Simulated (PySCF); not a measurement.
**From one method to the next for ZnP (quartet)**

Aim: see what other levels and later steps give for ZnP (quartet).

The runs use PySCF 2.14.0; each script names its method and basis.

1 further run of the same task is left out (it didn't finish).

### 1 The starting structure

ZnP (quartet): 2 atoms, charge 0, spin multiplicity 4.

Bond lengths: Zn1–P2 2.142 Å.

### 2 The run that the others are compared with

Contents of input.py:

```python
from pyscf import gto, scf

mol = gto.M(
    atom='Zn 0 0 0; P 0 0 2.142',
    basis='x2c-svpall',
    charge=0,
    spin=3,
    verbose=4,
)
mf = scf.UHF(mol)
mf = mf.sfx2c1e()
mf.kernel()
mf.stability(internal=True, external=True)
mf.dip_moment()
print('orbital energies (hartree):', [e[max(0, n-3):n+3].round(4) for e, n in zip(mf.mo_energy, mol.nelec)])
```

Run with:

```bash
> OMP_NUM_THREADS=1 python input.py
```

The program printed:

```text
PySCF version 2.14.0

[INPUT] verbose = 4
[INPUT] num. atoms = 2
[INPUT] num. electrons = 45
[INPUT] charge = 0
[INPUT] spin (= nelec alpha-beta = 2S) = 3
[INPUT] symmetry False subgroup None
[INPUT] Mole.unit = angstrom
[INPUT] Symbol           X                Y                Z      unit          X                Y                Z       unit  Magmom
[INPUT]  1 Zn     0.000000000000   0.000000000000   0.000000000000 AA    0.000000000000   0.000000000000   0.000000000000 Bohr   0.0
[INPUT]  2 P      0.000000000000   0.000000000000   2.142000000000 AA    0.000000000000   0.000000000000   4.047793358818 Bohr   0.0

nuclear repulsion = 111.171682966387
number of shells = 7
number of NR pGTOs = 114
number of NR cGTOs = 54
basis = x2c-svpall
ecp = {}

******** <class 'pyscf.x2c.sfx2c1e.sfX2C1eUHF'> ********
method = sfX2C1eUHF
initial guess = minao
damping factor = 0
level_shift factor = 0
DIIS = <class 'pyscf.scf.diis.CDIIS'>
diis_start_cycle = 1
diis_space = 8
diis_damp = 0
SCF conv_tol = 1e-09
SCF conv_tol_grad = None
SCF max_cycles = 50
direct_scf = True
direct_scf_tol = 1e-13
number electrons alpha = 24  beta = 21

******** <class 'pyscf.x2c.sfx2c1e.SpinFreeX2CHelper'> ********
approx = 1e
xuncontract = 1
Set gradient conv threshold to 3.16228e-05
init E= -2135.34698789959
[... the frontier-level lines of each cycle are left out ...]

cycle= 1 E= -2135.29873351894  delta_E= 0.0483  |g|= 0.164  |ddm|= 1.47
cycle= 2 E= -2135.31730466062  delta_E= -0.0186  |g|= 0.113  |ddm|= 0.422
cycle= 3 E= -2135.32245679589  delta_E= -0.00515  |g|= 0.0331  |ddm|= 0.102
cycle= 4 E= -2135.3250672618  delta_E= -0.00261  |g|= 0.0152  |ddm|= 0.127
cycle= 5 E= -2135.32598984905  delta_E= -0.000923  |g|= 0.00812  |ddm|= 0.0764
cycle= 6 E= -2135.32629056173  delta_E= -0.000301  |g|= 0.00416  |ddm|= 0.0488
cycle= 7 E= -2135.32637862666  delta_E= -8.81e-05  |g|= 0.00138  |ddm|= 0.0346
cycle= 8 E= -2135.32638561677  delta_E= -6.99e-06  |g|= 0.000261  |ddm|= 0.0116
cycle= 9 E= -2135.32638575365  delta_E= -1.37e-07  |g|= 6.09e-05  |ddm|= 0.00121
cycle= 10 E= -2135.32638575987  delta_E= -6.23e-09  |g|= 1.35e-05  |ddm|= 0.00024
cycle= 11 E= -2135.32638576013  delta_E= -2.52e-10  |g|= 2.42e-06  |ddm|= 5.36e-05
Extra cycle  E= -2135.32638576013  delta_E= -6.82e-12  |g|= 1.08e-06  |ddm|= 6.9e-06
converged SCF energy = -2135.32638576013  <S^2> = 3.7698797  2S+1 = 4.0099275
uhf_internal: lowest eigs of H = [0.13392602 0.13393163 0.26092784]
<class 'pyscf.x2c.sfx2c1e.sfX2C1eUHF'> wavefunction is stable in the internal stability analysis
uhf_real2complex: lowest eigs of H = [0.09133178 0.09133905 0.17739594]
<class 'pyscf.x2c.sfx2c1e.sfX2C1eUHF'> wavefunction is stable in the real -> complex stability analysis
uhf_external: lowest eigs of H = [6.95026451e-06 1.13006982e-02 3.77693675e-02]
<class 'pyscf.x2c.sfx2c1e.sfX2C1eUHF'> wavefunction is stable in the UHF/UKS -> GHF/GKS stability analysis
Dipole moment(X, Y, Z, Debye):  0.00000, -0.00000, -1.39884
orbital energies (hartree): [array([-0.3739, -0.3739, -0.2676,  0.1609,  0.1609,  0.171 ]), array([-0.7984, -0.6154, -0.3378,  0.038 ,  0.0508,  0.0508])]
```

Wall time 3 s (1 thread of Arm Neoverse V1, shared host); peak memory 0.13 GiB.

In short: E(SCF) = -2135.326386 Eh, 11 cycles, ⟨S²⟩ = 3.770, μ = 1.40 D, internal stable; real -> complex stable; UHF/UKS -> GHF/GKS stable.

The bond length is a typed value, not an optimised one. The quartet is typed in the script; nothing here shows that it is the ground state.

(Continued in part 2 of 4.)
